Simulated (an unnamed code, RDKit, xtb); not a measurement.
**C5H6O4: ranking a sample of isomers**

A sample of isomers of C5H6O4 is drawn. Aim: find which of them has the lowest free energy at 298.15 K, then its properties. The sample is small against all isomers, and the most stable one of this formula need not be in it.

Plan: many cheap relaxations first (GFN2-xTB), then density-functional screening, relaxation at PBE-D3(BJ)/def2-SVP, vibrations (at GFN2-xTB) and a final energy. The numbers are computed, not measured.

## Step 1: Drawing up candidates

Isomers were taken from a list of plausible structures; this is a sample, not all of them. That gives 14 candidates.

Candidates are built by distance geometry, with a force field where one applies, in up to four conformers (letters a to d).

## Step 2: First filter: tight binding

All 38 starts are relaxed the same way. One of them, c478c (taken from a list of plausible isomers, embedded by distance geometry and MMFF94), in full:

Input file start.xyz:

```xyz
15
c478c
C     -2.136536     3.610799     0.883482
C      0.081796     2.930545     0.191779
C      0.026772     1.639787     0.162755
C     -1.075566     0.707508     0.456896
C     -2.049989    -1.191765    -0.443574
O     -0.812043     3.897310     0.484528
O     -1.826415     0.831787     1.385878
O     -1.094785    -0.269214    -0.464828
O     -3.084226    -1.189003     0.249933
H     -2.693825     4.524334     0.934414
H     -2.133470     3.190252     1.883204
H     -2.641878     2.955708     0.136281
H      1.037291     3.443140    -0.052089
H      0.963284     1.093603    -0.168839
H     -1.865020    -1.941753    -1.250626
```

Launch:

```bash
$ xtb start.xyz --gfn 2 --opt
```

Log (excerpt; [...] marks lines left out):

```text
* xtb version 6.7.1
[...]
          :  # basis functions                  42          :
[...]
          :  # electrons                        50          :
[...]
          :  Hamiltonian                  GFN2-xTB          :
[...]
          :  net charge                          0          :
          :  unpaired electrons                  0          :
[...]
   *** convergence criteria satisfied after 11 iterations ***
[...]
   *** GEOMETRY OPTIMIZATION CONVERGED AFTER 24 ITERATIONS ***
[...]
   *** convergence criteria satisfied after 3 iterations ***
[...]
         ::                     SUMMARY                     ::
         :::::::::::::::::::::::::::::::::::::::::::::::::::::
         :: total energy             -29.994246355120 Eh    ::
         :: gradient norm              0.000614114330 Eh/a0 ::
         :: HOMO-LUMO gap              3.376933060500 eV    ::
         ::.................................................::
         :: SCC energy               -30.287518807829 Eh    ::
         :: -> isotropic ES            0.073565032943 Eh    ::
         :: -> anisotropic ES          0.002303192843 Eh    ::
         :: -> anisotropic XC          0.001178656903 Eh    ::
         :: -> dispersion             -0.009861608961 Eh    ::
         :: repulsion energy           0.293272452710 Eh    ::
         :: add. restraining           0.000000000000 Eh    ::
         :: total charge              -0.000000000000 e     ::
         :::::::::::::::::::::::::::::::::::::::::::::::::::::
[...]
        25        2.0000           -0.4197692             -11.4225 (HOMO)
        26                         -0.2956692              -8.0456 (LUMO)
[...]
     #   Z          covCN         q      C6AA      α(0)
     1   6          3.642     0.012    20.721     6.545
     2   6          2.781     0.130    25.129     8.211
     3   6          2.889    -0.125    31.168     9.153
     4   6          2.702     0.362    20.865     7.476
     5   6          2.646     0.348    21.086     7.512
     6   8          1.704    -0.198    17.296     5.615
     7   8          0.856    -0.361    20.919     6.132
     8   8          1.707    -0.266    18.414     5.794
     9   8          0.856    -0.319    20.133     6.016
    10   1          0.925     0.076     2.022     2.224
    11   1          0.924     0.093     1.850     2.127
    12   1          0.924     0.058     2.224     2.332
    13   1          0.925     0.077     2.014     2.219
    14   1          0.926     0.076     2.018     2.222
[...]
molecular dipole:
                 x           y           z       tot (Debye)
 q only:        0.985       1.018      -0.527
   full:        1.188       0.806      -0.732       4.095
molecular quadrupole (traceless):
[...]
          | TOTAL ENERGY              -29.994246355120 Eh   |
          | GRADIENT NORM               0.000614114330 Eh/α |
          | HOMO-LUMO GAP               3.376933060500 eV   |
           -------------------------------------------------
[...]
```

## Step 3: Distinct minima at GFN2-xTB

38 of the 38 relaxations converged; 2 ended on a minimum already found. 36 distinct structures remain, the lowest 22 here:

| label | start | SMILES after | spin | energy (kcal/mol) | note |
| --- | --- | --- | --- | --- | --- |
| c146b | drawn | COCc1coc(=O)o1 | singlet | 0.0 |  |
| c146a | drawn | COCc1coc(=O)o1 | singlet | 1.0 |  |
| c146c | drawn | COCc1coc(=O)o1 | singlet | 1.2 |  |
| c889b | drawn | C[C@@H]1COC(=O)C(=O)O1 | singlet | 5.6 |  |
| c889a | drawn | C[C@@H]1COC(=O)C(=O)O1 | singlet | 6.0 |  |
| c978b | drawn | O=CO[C@@H]1OCCC1=O | singlet | 11.4 |  |
| c388b | drawn | C=C(OC(C)=O)C(=O)O | singlet | 11.6 |  |
| c388a | drawn | C=C(OC(C)=O)C(=O)O | singlet | 11.7 |  |
| c259a | drawn | COC(=O)/C=C/C(=O)O | singlet | 14.7 |  |
| c259b | drawn | COC(=O)/C=C/C(=O)O | singlet | 14.8 |  |
| c415a | drawn | C=C(C(=O)O)C(=O)OC | singlet | 16.4 |  |
| c896a | drawn | O=COC/C=C\C(=O)O | singlet | 17.9 |  |
| c896d | drawn | O=COC/C=C\C(=O)O | singlet | 18.0 |  |
| c415b | drawn | C=C(C(=O)O)C(=O)OC | singlet | 18.2 |  |
| c896c | drawn | O=COC/C=C\C(=O)O | singlet | 20.0 |  |
| c003a | drawn | C=C(OC=O)C(=O)OC | singlet | 22.1 |  |
| c003b | drawn | C=C(OC=O)C(=O)OC | singlet | 22.7 |  |
| c478c | drawn | CO/C=C\C(=O)OC=O | singlet | 26.4 |  |
| c079c | drawn | COCc1oc[o+]c1[O-] | singlet | 27.7 | bonds changed |
| c478b | drawn | CO/C=C\C(=O)OC=O | singlet | 27.8 |  |
| c478a | drawn | CO/C=C\C(=O)OC=O | singlet | 28.0 |  |
| c567a | drawn | COC(=O)CC(=O)C=O | singlet | 32.7 |  |

## Step 4: Single points on the low minima

A choice of the minima (the low ones first, few conformers of a pattern, up to a cap) and the lowest that fell apart get a single point at r2SCAN-D4/def2-SVP on the tight-binding geometry, and one at HF/STO-3G for comparison. The lowest singlets are also tried as triplets at the same geometry (label ending in t). Within 30 kcal/mol but not screened, among others: c146c, c896c, c079c, c478b, c478a. The first, c146b:

Input file input.yaml:

```yaml
crystal:
  periodic: [false, false, false]
  atoms:
    - symbol: C
      position_ang: [-1.154865, -1.150153, 0.047052]
    - symbol: C
      position_ang: [-1.304577, -0.647828, -2.252722]
    - symbol: C
      position_ang: [-0.185911, 0.338242, -2.384923]
    - symbol: C
      position_ang: [1.122373, 0.273336, -2.112518]
    - symbol: C
      position_ang: [0.717369, 2.281127, -2.890188]
    - symbol: O
      position_ang: [-1.060138, -1.623367, -1.279381]
    - symbol: O
      position_ang: [1.697382, 1.477753, -2.419950]
    - symbol: O
      position_ang: [0.850411, 3.401825, -3.254907]
    - symbol: O
      position_ang: [-0.454091, 1.594313, -2.871492]
    - symbol: H
      position_ang: [-0.393230, -0.393965, 0.263021]
    - symbol: H
      position_ang: [-2.145745, -0.725027, 0.242072]
    - symbol: H
      position_ang: [-0.998904, -2.014681, 0.687736]
    - symbol: H
      position_ang: [-2.230901, -0.090882, -2.046333]
    - symbol: H
      position_ang: [-1.428045, -1.190419, -3.196356]
    - symbol: H
      position_ang: [1.746950, -0.502381, -1.726896]
basis:
  gaussian: {orbitals: def2-SVP}
hamiltonian: {xc: r2scan, dispersion: d4}
scf: {lower_state_search: off}
```

Launch:

```bash
$ dft run input.yaml --threads 4 --pin off --max-ram 7830MiB --events-out events.jsonl --progress --plain --runs-dir runs
```

Log (excerpt; [...] marks lines left out):

```text
Warning: RAYON_NUM_THREADS=4 ignored (pool sized by the plan → 4); use --threads N
Functional definition: r2SCAN
  name "r2SCAN"
[...]
1710 factors; their error is unknown
[...]
mean field -13452.68569744 eV, -494.3770808232 hartree, gradient 2.5e-6 eV, S^2 0.000000; 0 other end points of the search recorded, 0 dependent functions left out
reference -13452.68570694 eV, -494.3770811721 hartree; 34, 34 occupied and 122, 122 virtual orbitals, 1710 factors
Total energy: -13452.78106443 eV, -494.3805854953 hartree
Checks for a lower state left out: stability, starts, cluster_reference, orbital_swaps, neighbouring_geometries, increment
```

Run time: 2.1 s. Hardware: 4 threads of Arm Neoverse V1, shared host; peak memory 0.21 GiB.

Relative energies in kcal/mol, each column from its lowest structure that stays in one piece:

```
 label                  SMILES     spin  GFN2-xTB  HF/STO-3G  r2SCAN-D4/def2-SVP
 c388a      C=C(OC(C)=O)C(=O)O  singlet      11.7       33.9                 0.0
 c388b      C=C(OC(C)=O)C(=O)O  singlet      11.6       34.8                 0.0
 c259a      COC(=O)/C=C/C(=O)O  singlet      14.7       35.4                 0.1
 c259b      COC(=O)/C=C/C(=O)O  singlet      14.8       35.5                 0.3
 c889a  C[C@@H]1COC(=O)C(=O)O1  singlet       6.0        0.0                 1.8
 c889b  C[C@@H]1COC(=O)C(=O)O1  singlet       5.6        0.7                 2.3
 c415a      C=C(C(=O)O)C(=O)OC  singlet      16.4       38.8                 4.3
 c415b      C=C(C(=O)O)C(=O)OC  singlet      18.2       39.2                 5.3
 c896d        O=COC/C=C\C(=O)O  singlet      18.0       44.5                 6.0
 c896a        O=COC/C=C\C(=O)O  singlet      17.9       44.7                 6.1
 c978b      O=CO[C@@H]1OCCC1=O  singlet      11.4        5.7                15.3
 c003a        C=C(OC=O)C(=O)OC  singlet      22.1       41.6                16.8
 c003b        C=C(OC=O)C(=O)OC  singlet      22.7       42.1                17.2
 c146a          COCc1coc(=O)o1  singlet       1.0        6.7                24.1
 c146b          COCc1coc(=O)o1  singlet       0.0        7.8                24.5
 c478c        CO/C=C\C(=O)OC=O  singlet      26.4       48.7                24.6
c259at      COC(=O)/C=C/C(=O)O  triplet         –          –                76.4
c388at      C=C(OC(C)=O)C(=O)O  triplet         –          –                82.2
```

Measured from c388a, GFN2-xTB misplaces c146b by 36 kcal/mol against r2SCAN-D4/def2-SVP, so minima dropped on its energies alone could hide the lowest isomer.

## Step 5: Relaxing the best candidates

6 candidates are relaxed at PBE-D3(BJ)/def2-SVP (chosen among the lowest in one piece, one conformer a pattern). The first, c388a:

Input file input.yaml:

```yaml
crystal:
  periodic: [false, false, false]
  atoms:
    - {symbol: C, position_ang: [-3.215642, 1.996350, -0.207613]}
    - {symbol: C, position_ang: [-1.945611, 2.020007, -0.592485]}
    - {symbol: C, position_ang: [0.148584, 2.414548, 0.391035]}
    - {symbol: C, position_ang: [1.201678, 1.729934, 1.212000]}
    - {symbol: C, position_ang: [-1.568922, 2.423951, -1.981532]}
    - {symbol: O, position_ang: [-0.929527, 1.606225, 0.246601]}
    - {symbol: O, position_ang: [0.210899, 3.520214, -0.065321]}
    - {symbol: O, position_ang: [-2.293581, 3.035120, -2.719710]}
    - {symbol: O, position_ang: [-0.359841, 1.981282, -2.335019]}
    - {symbol: H, position_ang: [-3.985193, 2.275315, -0.903821]}
    - {symbol: H, position_ang: [-3.498757, 1.695041, 0.784954]}
    - {symbol: H, position_ang: [2.012690, 2.421872, 1.415443]}
    - {symbol: H, position_ang: [1.577198, 0.871758, 0.659272]}
    - {symbol: H, position_ang: [0.767108, 1.371517, 2.141562]}
    - {symbol: H, position_ang: [-0.139649, 2.285653, -3.229023]}
basis:
  gaussian: {orbitals: def2-SVP}
total_charge: 0
hamiltonian: {xc: pbe, dispersion: d3bj}
scf: {lower_state_search: off}
relax: {f_tol: 0.006}
```

Launch:

```bash
$ dft run input.yaml --threads 4 --pin off --max-ram 7830MiB --events-out events.jsonl --progress --plain --runs-dir runs
```

Log (excerpt; [...] marks lines left out):

```text
Warning: RAYON_NUM_THREADS=4 ignored (pool sized by the plan → 4); use --threads N
[...]
Functional definition: PBE
  name "PBE"
[...]
1710 factors; their error is unknown
[...]
mean field -13445.88042420 eV, -494.1269916443 hartree, gradient 2.6e-6 eV, S^2 0.000000; 0 other end points of the search recorded, 0 dependent functions left out
[...]
reference -13445.88046046 eV, -494.1269929768 hartree; 34, 34 occupied and 122, 122 virtual orbitals, 1710 factors
relax step   1: F+E_penalty+E_count = -13446.23180229 eV  Δ(F+E_penalty+E_count) = +0.000e0 eV  max|allowed force component| = 1.161e0 eV/Å  Δτ_max = 0.0000 Å  (23 SCF iters, accepted)
[...]
relax step   6: F+E_penalty+E_count = -13446.35728098 eV  Δ(F+E_penalty+E_count) = -1.152e-3 eV  max|allowed force component| = 5.551e-2 eV/Å  Δτ_max = 0.0199 Å  (23 SCF iters, accepted)
[...]
Atom 6 at     0.099561     3.595544     0.118860 Å, force     0.000553     0.002037    -0.001213 eV/Å
Atom 7 at    -2.325630     2.865045    -2.828652 Å, force    -0.001045     0.000109    -0.000065 eV/Å
Atom 8 at    -0.314080     1.940902    -2.335260 Å, force     0.001352     0.001483    -0.002089 eV/Å
Atom 9 at    -3.991057     2.381870    -0.910029 Å, force     0.001305     0.000612     0.000842 eV/Å
Atom 10 at    -3.479613     1.845420     0.845414 Å, force     0.000654     0.001016     0.000277 eV/Å
Atom 11 at     1.935619     2.464313     1.606634 Å, force    -0.000131    -0.000507     0.000291 eV/Å
Atom 12 at     1.740633     1.057448     0.492023 Å, force    -0.000559     0.000881     0.000804 eV/Å
Atom 13 at     0.811309     1.091479     2.014750 Å, force     0.000178     0.000326    -0.000015 eV/Å
Atom 14 at    -0.173700     2.215960    -3.266755 Å, force     0.000934    -0.001409     0.000755 eV/Å
Dipole moment:     0.252503    -0.444726     0.208683 e Å
Checks for a lower state left out: stability, starts, cluster_reference, orbital_swaps, neighbouring_geometries, increment
```

It took 28 s on 4 threads of Arm Neoverse V1, shared host; peak memory 0.21 GiB.

Energy change by step (eV): 0.0000, -0.1030, -0.1165, -0.1109, -0.1243, -0.1255, -0.1258, -0.1263, -0.1267, -0.1269, -0.1270, -0.1271, -0.1272, -0.1274, -0.1275, -0.1275, -0.1275, -0.1276, -0.1276, -0.1276.

After the run. Bond lengths: C1–C2 1.344 Å, C3–C4 1.504 Å, C2–C5 1.502 Å, C2–O6 1.386 Å, C3–O6 1.386 Å, C3–O7 1.209 Å, C5–O8 1.216 Å, C5–O9 1.355 Å, C1–H10 1.098 Å, C1–H11 1.099 Å, C4–H12 1.103 Å, C4–H13 1.109 Å, C4–H14 1.107 Å, O9–H15 0.981 Å. Some angles: C1–C2–C5 120.9°, C1–C2–O6 121.1°, C5–C2–O6 117.8°, C4–C3–O6 110.0°, C4–C3–O7 127.3°, O6–C3–O7 122.7°, C2–C5–O8 124.2°, C2–C5–O9 112.1°, O8–C5–O9 123.7°, C2–O6–C3 116.6°.

## Step 6: The relaxed candidates

| label | spin | r2SCAN-D4/def2-SVP (kcal/mol) | PBE-D3(BJ)/def2-SVP, relaxed (kcal/mol) | time |
| --- | --- | --- | --- | --- |
| c388a | singlet | 0.0 | 0.0 | 28 s |
| c259a | singlet | 0.1 | 0.2 | 9.3 s |
| c889a | singlet | 1.8 | 1.0 | 13 s |
| c415a | singlet | 4.3 | 4.3 | 14 s |
| c896d | singlet | 6.0 | 5.0 | 23 s |
| c978b | singlet | 15.3 | 14.0 | 23 s |

c388a: Bond lengths: C1–C2 1.344 Å, C3–C4 1.504 Å, C2–C5 1.502 Å, C2–O6 1.386 Å, C3–O6 1.386 Å, C3–O7 1.209 Å, C5–O8 1.216 Å, C5–O9 1.355 Å, C1–H10 1.098 Å, C1–H11 1.099 Å, C4–H12 1.103 Å, C4–H13 1.109 Å, C4–H14 1.107 Å, O9–H15 0.981 Å. Some angles: C1–C2–C5 120.9°, C1–C2–O6 121.1°, C5–C2–O6 117.8°, C4–C3–O6 110.0°, C4–C3–O7 127.3°, O6–C3–O7 122.7°, C2–C5–O8 124.2°, C2–C5–O9 112.1°, O8–C5–O9 123.7°, C2–O6–C3 116.6°.

c259a: Bond lengths: C2–C3 1.488 Å, C3–C4 1.350 Å, C4–C5 1.484 Å, C1–O6 1.432 Å, C2–O6 1.358 Å, C2–O7 1.219 Å, C5–O8 1.219 Å, C5–O9 1.360 Å, C1–H10 1.104 Å, C1–H11 1.109 Å, C1–H12 1.109 Å, C3–H13 1.100 Å, C4–H14 1.101 Å, O9–H15 0.981 Å. Some angles: C2–C3–C4 120.5°, C3–C2–O6 110.3°, C3–C2–O7 125.8°, O6–C2–O7 123.9°, C3–C4–C5 124.5°, C4–C5–O8 123.8°, C4–C5–O9 113.2°, O8–C5–O9 122.9°, C1–O6–C2 115.1°, C2–C3–H13 118.0°.

c889a: Bond lengths: C1–C2 1.517 Å, C2–C3 1.515 Å, C4–C5 1.557 Å, C3–O6 1.435 Å, C4–O6 1.362 Å, C4–O7 1.204 Å, C5–O8 1.205 Å, C2–O9 1.451 Å, C5–O9 1.360 Å, C1–H10 1.108 Å, C1–H11 1.106 Å, C1–H12 1.107 Å, C2–H13 1.114 Å, C3–H14 1.107 Å, C3–H15 1.113 Å. Some angles: C1–C2–C3 113.9°, C1–C2–O9 107.3°, C3–C2–O9 108.4°, C2–C3–O6 110.7°, C4–C5–O8 121.2°, C4–C5–O9 117.5°, O8–C5–O9 121.3°, C5–C4–O6 117.3°, C5–C4–O7 121.5°, O6–C4–O7 121.3°.

c415a: Bond lengths: C1–C2 1.351 Å, C2–C3 1.504 Å, C2–C4 1.504 Å, C3–O6 1.219 Å, C3–O7 1.353 Å, C4–O8 1.218 Å, C4–O9 1.351 Å, C5–O9 1.432 Å, C1–H10 1.100 Å, C1–H11 1.100 Å, O7–H12 0.982 Å, C5–H13 1.104 Å, C5–H14 1.109 Å, C5–H15 1.109 Å. Some angles: C1–C2–C3 117.8°, C1–C2–C4 118.0°, C3–C2–C4 124.3°, C2–C3–O6 123.9°, C2–C3–O7 113.2°, O6–C3–O7 122.8°, C2–C4–O8 124.1°, C2–C4–O9 112.2°, O8–C4–O9 123.7°, C4–O9–C5 115.1°.

## Step 7: Vibrations and thermal terms

The lowest few in one piece go on as finalists (c978b drops out). In this search the thermal terms come from GFN2-xTB at its own nearest minimum. The first, c388a:

Input file start.xyz:

```xyz
15
c388a
C     -3.213430     2.089418    -0.192067
C     -1.937487     2.023711    -0.608591
C      0.115768     2.440373     0.473661
C      1.218814     1.727319     1.205959
C     -1.572091     2.342616    -2.029928
O     -0.933182     1.567369     0.230325
O      0.099561     3.595544     0.118860
O     -2.325630     2.865045    -2.828652
O     -0.314080     1.940902    -2.335260
H     -3.991057     2.381870    -0.910029
H     -3.479613     1.845420     0.845414
H      1.935619     2.464313     1.606634
H      1.740633     1.057448     0.492023
H      0.811309     1.091479     2.014750
H     -0.173700     2.215960    -3.266755
```

Launch:

```bash
$ xtb start.xyz --gfn 2 --ohess tight
```

Log (excerpt; [...] marks lines left out):

```text
* xtb version 6.7.1
[...]
          :  # basis functions                  42          :
[...]
          :  # electrons                        50          :
[...]
          :  Hamiltonian                  GFN2-xTB          :
[...]
          :  net charge                          0          :
          :  unpaired electrons                  0          :
[...]
   *** convergence criteria satisfied after 11 iterations ***
[...]
   *** GEOMETRY OPTIMIZATION CONVERGED AFTER 14 ITERATIONS ***
[...]
   *** convergence criteria satisfied after 3 iterations ***
[...]
         ::                     SUMMARY                     ::
         :::::::::::::::::::::::::::::::::::::::::::::::::::::
         :: total energy             -30.017642024493 Eh    ::
         :: gradient norm              0.000256554826 Eh/a0 ::
         :: HOMO-LUMO gap              3.813215595969 eV    ::
         ::.................................................::
         :: SCC energy               -30.319007591662 Eh    ::
         :: -> isotropic ES            0.089537915295 Eh    ::
         :: -> anisotropic ES          0.000310012336 Eh    ::
         :: -> anisotropic XC          0.000952268500 Eh    ::
         :: -> dispersion             -0.010204545026 Eh    ::
         :: repulsion energy           0.301365567168 Eh    ::
         :: add. restraining           0.000000000000 Eh    ::
         :: total charge              -0.000000000000 e     ::
         :::::::::::::::::::::::::::::::::::::::::::::::::::::
[...]
        25        2.0000           -0.4302436             -11.7075 (HOMO)
        26                         -0.2901105              -7.8943 (LUMO)
[...]
molecular dipole:
                 x           y           z       tot (Debye)
 q only:        0.306      -1.050       0.595
   full:        0.427      -1.171       0.542       3.454
molecular quadrupole (traceless):
[...]
          | TOTAL ENERGY              -30.017642024497 Eh   |
          | TOTAL ENTHALPY            -29.901918515283 Eh   |
          | TOTAL FREE ENERGY         -29.947988525142 Eh   |
          | GRADIENT NORM               0.000256391284 Eh/α |
[...]
```

## Step 8: Zero-point energy and free-energy terms

As xtb prints them, at 298.15 K, with its own treatment of low modes:

```
label                  SMILES     spin  lowest mode (cm⁻¹)  zero-point (kcal/mol)  G − E (kcal/mol)
c388a      C=C(OC(C)=O)C(=O)O  singlet                  39                   65.9              43.7
c259a      COC(=O)/C=C/C(=O)O  singlet                  32                   66.2              43.5
c889a  C[C@@H]1COC(=O)C(=O)O1  singlet                  80                   68.2              47.4
c415a      C=C(C(=O)O)C(=O)OC  singlet                  35                   66.1              43.8
c896d        O=COC/C=C\C(=O)O  singlet                  17                   66.4              44.4
```

[end of part 1 of 2]
